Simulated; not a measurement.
# EuAl4RhSi2 (P4/mmm): magnetic orders compared

One table from this session's results is given with a row withheld; the runs are named, their logs left out.

Method: DFT PBE+U (U_eff = 6 eV on Eu 4f), scalar-relativistic, plane waves, PAW.

### The starting structure

The structure is tetragonal, space group P4/mmm (No. 123). The conventional cell has a = 4.199 Å, b = 4.199 Å, c = 8.307 Å, α = 90.00°, β = 90.00°, γ = 90.00°. Eu (site symmetry 4/mmm) has 8 Si at 3.20 Å and 8 Al at 3.47 Å as nearest neighbours. Around Al (site symmetry 2mm) lie 2 Rh at 2.52 Å and 2 Si at 2.62 Å and 1 Al at 2.79 Å. Around Si (site symmetry 4mm) lie 1 Si at 2.37 Å and 4 Al at 2.62 Å and 4 Eu at 3.20 Å. Around Rh (site symmetry 4/mmm) lie 8 Al at 2.52 Å.

Structure file:

```
Eu Al Si Rh
1.0
     4.19930    0.00000    0.00000
     0.00000    4.19930    0.00000
     0.00000    0.00000    8.30668
Eu Al Si Rh
1 4 2 1
Direct
  0.00000 0.00000 0.50000
  0.00000 0.50000 0.16808
  0.50000 0.00000 0.16808
  0.00000 0.50000 0.83192
  0.50000 0.00000 0.83192
  0.50000 0.50000 0.35706
  0.50000 0.50000 0.64294
  0.00000 0.00000 0.00000
```

This cell comes from an earlier session at PBE+U (U_eff = 6 eV on Eu 4f): 18.310 Å³/atom at -0.04 GPa, on a 8×8×4 mesh.

Set-up of the first run:

File input.yaml:

```yaml
crystal:
  lattice:
    - [4.1993021985, 4.1993021985, 0.0]
    - [-4.1993021985, 4.1993021985, 0.0]
    - [0.0, 0.0, 8.3066797222]
  atoms:
    - { symbol: Eu, position: [0.0, 0.0, 0.5], spin: 7.0 }
    - { symbol: Al, position: [0.25, 0.25, 0.168078157] }
    - { symbol: Al, position: [0.25, -0.25, 0.168078157] }
    - { symbol: Al, position: [0.25, 0.25, 0.831921843] }
    - { symbol: Al, position: [0.25, -0.25, 0.831921843] }
    - { symbol: Si, position: [0.5, 0.0, 0.3570615067] }
    - { symbol: Si, position: [0.5, 0.0, 0.6429384933] }
    - { symbol: Rh, position: [0.0, 0.0, 0.0] }
    - { symbol: Eu, position: [0.5, 0.5, 0.5], spin: 7.0 }
    - { symbol: Al, position: [0.75, 0.75, 0.168078157] }
    - { symbol: Al, position: [0.75, 0.25, 0.168078157] }
    - { symbol: Al, position: [0.75, 0.75, 0.831921843] }
    - { symbol: Al, position: [0.75, 0.25, 0.831921843] }
    - { symbol: Si, position: [1.0, 0.5, 0.3570615067] }
    - { symbol: Si, position: [1.0, 0.5, 0.6429384933] }
    - { symbol: Rh, position: [0.5, 0.5, 0.0] }
basis:
  ecutwfc: 420
  ecutrho_ratio: 4
kpoints:
  mp_grid: { grid: [3, 3, 2] }
hamiltonian:
  xc: pbe
  hubbard: { sites: [{ species: Eu, l: f, u_eff: 6.0 }] }
scf:
  occupations: { method: gaussian, width: 0.05 }
output:
  forces: true
  stress: true
  eigenvalues: true
  populations: true
  hubbard: { sites: [{ species: Eu, l: f }] }
magnetization:
  spin_polarized: true
```

On the command line:

```
$ dft run input.yaml --threads 8 --pin off --max-ram 22528MiB --backend cpu --events-out ev --progress --plain --runs-dir out
```

Among the steps run: Coarse mesh, to find the state of the open shells; Ferromagnetic, larger cell; Antiferromagnetic, propagation vector (1/2, 1/2, 0); Antiferromagnetic, propagation vector (0, 0, 1/2); Antiferromagnetic, propagation vector (0, 1/2, 0).

One of the session's tables, all rows but one given; the rest of the session is left out.

| order | above the lowest (meV/atom) |
| --- | --- |
| ferromagnetic | 0.3 |
| antiferromagnetic, propagation vector (1/2, 1/2, 0) | 0.3 |
| antiferromagnetic, propagation vector (0, 0, 1/2) | ? |
| antiferromagnetic, propagation vector (0, 1/2, 0) | 0.0 |

**Question.** Estimate the row for antiferromagnetic, propagation vector (0, 0, 1/2).

**Answer.** above the lowest (meV/atom): 0.2. In the column «above the lowest (meV/atom)» it lies between antiferromagnetic, propagation vector (0, 1/2, 0) (0.0) and ferromagnetic (0.3).

The first row is the run of the earlier session that started with parallel moments (-2324.4074 eV/atom). A larger cell is measured against the parallel state in that same cell where that was run, so that mesh errors cancel.

The work goes on in this order: antiferromagnetic, propagation vector (0, 1/2, 0), the lowest.

Caveats from the session: Only these orders were tried, at zero temperature; the one found in experiment may not be among them. Warnings in the runs' records: filled band counts differ across k points, stability check not made.

Wall time of the runs, where recorded: PBE+U single point (12 runs, 16 atoms), 5.1 to 18 s each; PBE+U fixed-volume relaxation (8 atoms), 18 s; PBE+U cell relaxation (16 atoms), 68 s. They ran on 8 threads of Intel Xeon Platinum 8375C (Ice Lake). This isn't a like-for-like benchmark. The hosts were shared, and the program was a development build.
